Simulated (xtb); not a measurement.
**Ge2Si2H10 (n-SiGeGeSiH10) at GFN1-xTB**

What is the energy change on altering one bond length of Ge2Si2H10 (n-SiGeGeSiH10) at GFN1-xTB? 

The results are computed with xtb 6.7.1.

6 further runs of the same task are left out: 6 set aside as unsound or not needed.

**1. Starting point**

Ge2Si2H10: 14 atoms, total charge 0, spin state singlet. Geometry: a GFN2-xTB relaxation, a rough one for these elements and not checked as a minimum.

Bond lengths: Si1–Ge2 2.347 Å, Ge2–Ge3 2.407 Å, Ge3–Si4 2.348 Å, Si1–H5 1.464 Å, Si1–H6 1.464 Å, Si1–H7 1.464 Å, Ge2–H8 1.522 Å, Ge2–H9 1.522 Å, Ge3–H10 1.522 Å, Ge3–H11 1.522 Å, Si4–H12 1.464 Å, Si4–H13 1.464 Å, Si4–H14 1.465 Å. Some angles: Si1–Ge2–Ge3 121.8°, Ge2–Ge3–Si4 122.6°, Si1–Ge2–H8 110.4°, Si1–Ge2–H9 110.4°, Ge3–Ge2–H8 106.5°, Ge3–Ge2–H9 106.7°, Ge2–Si1–H5 110.2°, Ge2–Si1–H6 110.3°, Ge2–Si1–H7 110.8°, Ge2–Ge3–H10 106.4°.

**2. Energy and gradient at GFN1-xTB**

The input, input.xyz:

```xyz
14
start
Si     3.11690000     0.26525000     0.40293000
Ge     0.98157000    -0.68485000     0.19063000
Ge    -0.96877000     0.66067000    -0.23109000
Si    -3.12792000    -0.25195000    -0.37204000
H      3.08328000     1.37356000     1.35932000
H      3.57603000     0.77914000    -0.88886000
H      4.08296000    -0.72734000     0.87781000
H      0.65996000    -1.54459000     1.40469000
H      0.99292000    -1.78238000    -0.86397000
H     -0.66171000     1.48388000    -1.47376000
H     -0.94207000     1.78505000     0.79462000
H     -3.70225000    -0.39466000     0.96730000
H     -4.00584000     0.61121000    -1.16445000
H     -3.08508000    -1.57298000    -1.00313000
```

The run is started by

```sh
$ xtb input.xyz -u 0 --json --gfn 1 --grad | tee xtb.out
```

Output, shortened:

```text
* xtb version 6.7.1
[...]
          :  # basis functions                  60          :
[...]
          :  # electrons                        26          :
[...]
          :  Hamiltonian                  GFN1-xTB          :
[...]
          :  net charge                          0          :
          :  unpaired electrons                  0          :
[...]
   *** convergence criteria satisfied after 11 iterations ***
[...]
         ::                     SUMMARY                     ::
         :::::::::::::::::::::::::::::::::::::::::::::::::::::
         :: total energy             -12.444810543836 Eh    ::
         :: gradient norm              0.013416750895 Eh/a0 ::
         :: HOMO-LUMO gap              3.609545535562 eV    ::
         ::.................................................::
         :: SCC energy               -12.538372457092 Eh    ::
         :: -> electrostatic           0.032861018873 Eh    ::
         :: repulsion energy           0.098978463247 Eh    ::
         :: dispersion energy         -0.005416549991 Eh    ::
         :: halogen bond corr.         0.000000000000 Eh    ::
         :: add. restraining           0.000000000000 Eh    ::
         :: total charge              -0.000000000000 e     ::
         :::::::::::::::::::::::::::::::::::::::::::::::::::::
[...]
        13        2.0000           -0.4173251             -11.3560 (HOMO)
        14                         -0.2846768              -7.7464 (LUMO)
[...]
     #   Z sym  total        # sym  WBO       # sym  WBO       # sym  WBO
 ---------------------------------------------------------------------------
     1  14      3.848 --     2      1.006     5      0.885     6      0.885
                             7      0.885
     2  32      4.127 --     1      1.006     3      0.957     8      0.858
                             9      0.857
     3  32      4.121 --     4      1.003     2      0.957    10      0.858
                            11      0.857
     4  14      3.846 --     3      1.003    14      0.885    12      0.885
                            13      0.885
     5   1      0.992 --     1      0.885
     6   1      0.992 --     1      0.885
     7   1      0.979 --     1      0.885
     8   1      0.995 --     2      0.858
     9   1      0.995 --     2      0.857
[...]
          | TOTAL ENERGY              -12.444810543836 Eh   |
          | GRADIENT NORM               0.013416750895 Eh/α |
          | HOMO-LUMO GAP               3.609545535562 eV   |
           -------------------------------------------------
[...]
```

Standard error:

```text
normal termination of xtb
```

It took 0.05 s on 1 thread of Arm Neoverse N1, shared host.

**3. The distorted shape at the same level**

The input, struc.xyz:

```xyz
14

Si     3.024777     0.018273     0.775752
Ge     0.889447    -0.931827     0.563452
Ge    -1.060893     0.413693     0.141732
Si    -3.220043    -0.498927     0.000782
H      2.991157     1.126583     1.732142
H      3.483907     0.532163    -0.516038
H      3.990837    -0.974317     1.250632
H      0.567837    -1.791567     1.777512
H      0.900797    -2.029357    -0.491148
H     -0.661710     1.483880    -1.473760
H     -1.034193     1.538073     1.167442
H     -3.794373    -0.641637     1.340122
H     -4.097963     0.364233    -0.791628
H     -3.177203    -1.819957    -0.630308
```

The run is started by

```sh
$ xtb --json --chrg 0 --grad --gfn1 -P 1 -- struc.xyz > struc.out 2> xtb.err
```

Output, shortened:

```text
* xtb version 6.7.1
[...]
[WARNING] Please study the warnings concerning your input carefully
-1- prog_main_parseArguments: The use of '--gfn1' is discouraged, please use '--gfn 1' next time
########################################################################
[...]
          :  # basis functions                  60          :
[...]
          :  # electrons                        26          :
[...]
          :  Hamiltonian                  GFN1-xTB          :
[...]
          :  net charge                          0          :
          :  unpaired electrons                  0          :
[...]
   *** convergence criteria satisfied after 12 iterations ***
[...]
         ::                     SUMMARY                     ::
         :::::::::::::::::::::::::::::::::::::::::::::::::::::
         :: total energy             -12.417327634887 Eh    ::
         :: gradient norm              0.054622932238 Eh/a0 ::
         :: HOMO-LUMO gap              3.343823964476 eV    ::
         ::.................................................::
         :: SCC energy               -12.504468202768 Eh    ::
         :: -> electrostatic           0.030308714812 Eh    ::
         :: repulsion energy           0.092888992170 Eh    ::
         :: dispersion energy         -0.005748424290 Eh    ::
         :: halogen bond corr.         0.000000000000 Eh    ::
         :: add. restraining           0.000000000000 Eh    ::
         :: total charge              -0.000000000000 e     ::
         :::::::::::::::::::::::::::::::::::::::::::::::::::::
[...]
        13        2.0000           -0.4149892             -11.2924 (HOMO)
        14                         -0.2921059              -7.9486 (LUMO)
[...]
          | TOTAL ENERGY              -12.417327634887 Eh   |
          | GRADIENT NORM               0.054622932238 Eh/α |
          | HOMO-LUMO GAP               3.343823964476 eV   |
           -------------------------------------------------
[...]
```

Standard error:

```text
normal termination of xtb
```

Wall time 0.05 s (1 thread of Arm Neoverse N1, shared host).

**4. What came out**

Level: GFN1-xTB.

| quantity | value |
| --- | --- |
| first shape: total energy | -12.44481 Eh |
| first shape: dipole moment | 0.03 D |
| first shape: HOMO energy | -11.36 eV |
| first shape: LUMO energy | -7.75 eV |
| first shape: HOMO–LUMO gap | 3.61 eV |
| first shape: dispersion energy | -14.22 kJ/mol |
| first shape: largest force on an atom | 0.292 eV/Å |
| distorted shape: total energy | -12.41733 Eh |
| distorted shape: dipole moment | 1.75 D |
| distorted shape: HOMO energy | -11.29 eV |
| distorted shape: LUMO energy | -7.95 eV |
| distorted shape: HOMO–LUMO gap | 3.34 eV |
| distorted shape: dispersion energy | -15.09 kJ/mol |
| distorted shape: largest force on an atom | 2.158 eV/Å |
| energy change with the Ge3–H10 bond stretched from 1.522 to 1.978 Å | 0.748 eV |

With the Ge3–H10 bond stretched from 1.522 to 1.978 Å the energy rises by 0.75 eV (17.2 kcal/mol). The first shape isn't relaxed at this level, so the change isn't measured from a minimum. The largest force (first shape) is 0.29 eV/Å: the shape isn't a stationary point for this species at this level. Mulliken charges (first shape) run from -0.08 on Ge2 to +0.27 on Si4.
